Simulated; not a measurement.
# Fm⁴⁺ in [Hg] 5f10 6p5.75 7s0.25: an all-electron calculation

Aim: the levels, the sizes of the orbitals and the parts of the energy of the fermium ion Fm4+.

Program: a radial shooting solver on a logarithmic mesh, Libxc functionals. Level of theory: scalar-relativistic Kohn-Sham, PBEsol, spin-polarised, spherical densities, point nucleus; open shells are filled with parallel spins first. These are calculated values, not measurements, unless marked.

## (1) The system

```
element       : fermium (Z = 100)
charge        : +4
electrons     : 96
configuration : [Hg] 5f10 6p5.75 7s0.25
```

In the logs a row gives level, spin channel, occupation and eigenvalue; Etot, Ekin, Encl (electron-nucleus), Eh (Hartree) and Exc are energies, all in hartree; err is the last residual, it the number of iterations.

## (2) The calculation

The run's settings:

```text
Z 100
configuration [Hg] 5f10 6p5.75 7s0.25 6d0 7p0 6f0
relativity scalar-relativistic
functional pbe_sol,pbe_sol
spin polarised
nucleus point
c 137.035999084
```

Output:

```text
1s      1   1.0000       -5255.11971981
2s      1   1.0000       -1016.89002121
2p      1   3.0000        -815.51221896
3s      1   1.0000        -264.72712286
3p      1   3.0000        -209.96417189
3d      1   5.0000        -168.93646674
4s      1   1.0000         -71.92245135
4p      1   3.0000         -54.12459794
4d      1   5.0000         -38.49957116
4f      1   7.0000         -22.69751389
5s      1   1.0000         -17.96338665
5p      1   3.0000         -12.25696086
5d      1   5.0000          -6.89588860
5f      1   7.0000          -1.98297327
6s      1   1.0000          -3.96094871
6p      1   3.0000          -2.55296578
7s      1   0.2500          -1.28794126
6d      1   0.0000          -1.34143460
7p      1   0.0000          -0.95208063
6f      1   0.0000          -0.60571055
1s      2   1.0000       -5255.11909770
2s      2   1.0000       -1016.88861298
2p      2   3.0000        -815.51067914
3s      2   1.0000        -264.70415456
3p      2   3.0000        -209.93968910
3d      2   5.0000        -168.91676415
4s      2   1.0000         -71.90664766
4p      2   3.0000         -54.11082375
4d      2   5.0000         -38.48417060
4f      2   7.0000         -22.67451903
5s      2   1.0000         -17.89452591
5p      2   3.0000         -12.17107488
5d      2   5.0000          -6.79809525
5f      2   3.0000          -1.88581707
6s      2   1.0000          -3.87366758
6p      2   2.7500          -2.48649008
7s      2   0.0000          -1.25660576
6d      2   0.0000          -1.30004207
7p      2   0.0000          -0.92208077
6f      2   0.0000          -0.57732197
Etot -34722.08200667698
Ekin 42671.362365933135
Encl -89439.82946436323
Eh 12587.628744121268
Exc -541.2436523681597
err 8.491792873213426e-09
it 15
```

## (3) Shells

Radial moments (bohr):

```tsv
level	occupation	energy (eV)	<r>	outermost maximum (interpolated)	90 % within	nodes
1s up	1	-142999	0.01196	0.00689	0.0224	0
1s down	1	-142999	0.01196	0.00689	0.0224	0
2s up	1	-27671	0.05022	0.0422	0.0788	1
2s down	1	-27671	0.05022	0.0422	0.0788	1
2p up	3	-22191	0.04812	0.0371	0.0789	0
2p down	3	-22191	0.04812	0.0371	0.0789	0
3s up	1	-7203.6	0.1299	0.120	0.191	2
3s down	1	-7203.0	0.1299	0.120	0.191	2
3p up	3	-5713.4	0.1364	0.125	0.204	1
3p down	3	-5712.7	0.1364	0.125	0.204	1
3d up	5	-4597.0	0.1247	0.103	0.193	0
3d down	5	-4596.5	0.1247	0.103	0.193	0
4s up	1	-1957.1	0.2790	0.267	0.399	3
4s down	1	-1956.7	0.2791	0.267	0.399	3
4p up	3	-1472.8	0.3048	0.290	0.439	2
4p down	3	-1472.4	0.3048	0.290	0.439	2
4d up	5	-1047.6	0.3150	0.292	0.464	1
4d down	5	-1047.2	0.3149	0.292	0.464	1
4f up	7	-617.63	0.3047	0.250	0.467	0
4f down	7	-617.01	0.3046	0.250	0.467	0
5s up	1	-488.81	0.5659	0.542	0.797	4
5s down	1	-486.93	0.5651	0.542	0.796	4
5p up	3	-333.53	0.6427	0.608	0.912	3
5p down	3	-331.19	0.6418	0.608	0.911	3
5d up	5	-187.65	0.7402	0.678	1.07	2
5d down	5	-184.99	0.7393	0.677	1.07	2
6s up	1	-107.78	1.216	1.12	1.72	5
6s down	1	-105.41	1.222	1.13	1.73	5
6p up	3	-69.470	1.494	1.35	2.13	4
6p down	2.75	-67.661	1.506	1.36	2.15	4
5f up	7	-53.959	1.017	0.814	1.58	1
5f down	3	-51.316	1.025	0.813	1.61	1
6d up	0	-36.502	2.069	1.80	3.02	3
6d down	0	-35.376	2.094	1.82	3.06	3
7s up	0.25	-35.047	2.689	2.51	3.78	6
7s down	0	-34.194	2.702	2.53	3.79	6
7p up	0	-25.907	3.327	3.13	4.66	5
7p down	0	-25.091	3.327	3.14	4.66	5
6f up	0	-16.482	3.793	3.39	5.50	2
```

The radial density on a logarithmic grid:

```tsv
r (bohr)	4πr²ρ (e/bohr)
0.000683	22.48
0.00108	38.61
0.00172	63.75
0.00273	97.38
0.00434	131.8
0.00690	149.0
0.0110	137.5
0.0175	131.9
0.0275	179.1
0.0438	194.8
0.0696	160.8
0.111	196.3
0.176	127.6
0.280	142.6
0.446	57.72
0.703	46.14
1.12	20.31
1.78	5.953
2.83	0.4463
```

Radial Coulomb (F) and exchange (G) integrals, eV:

```tsv
integral	shells	value
F0	7s, 7s	9.092
F0	7s, 5f	11.397
G3	7s, 5f	0.733
F0	7s, 6p	10.823
G1	7s, 6p	1.323
F0	7s, 6s	11.157
G0	7s, 6s	0.572
F0	7s, 6d	10.052
G2	7s, 6d	3.529
F0	5f, 5f	24.272
```

X-ray form factor f at sin θ/λ (1/Å): 0.05: 95.17, 0.15: 89.29, 0.25: 80.45, 0.4: 67.44, 0.6: 54.66, 1: 39.17, 1.5: 27.87.

## (4) Results

```
                        quantity                   value
                    total energy     -34722.0820 hartree
exchange-correlation share of it                  1.56 %
                            −T/E                  1.2289
          highest occupied level       7s up, -35.047 eV
    most extended occupied level  7s up, <r> = 2.69 bohr
 radius at density 0.001 e/bohr³               3.34 bohr
    maxima of the radial density                       4
```

**Reading.** The radial density shows 4 maxima for 7 occupied principal shells; where shells overlap, one shows as a shoulder or not at all. Relativity lifts −T/E to 1.229. This is not the tabulated ground configuration, so its levels and sizes aren't those of the ground state, and no measured value stands beside it.

The run behind this needed 0.4 s of wall time on one thread (processor not recorded).
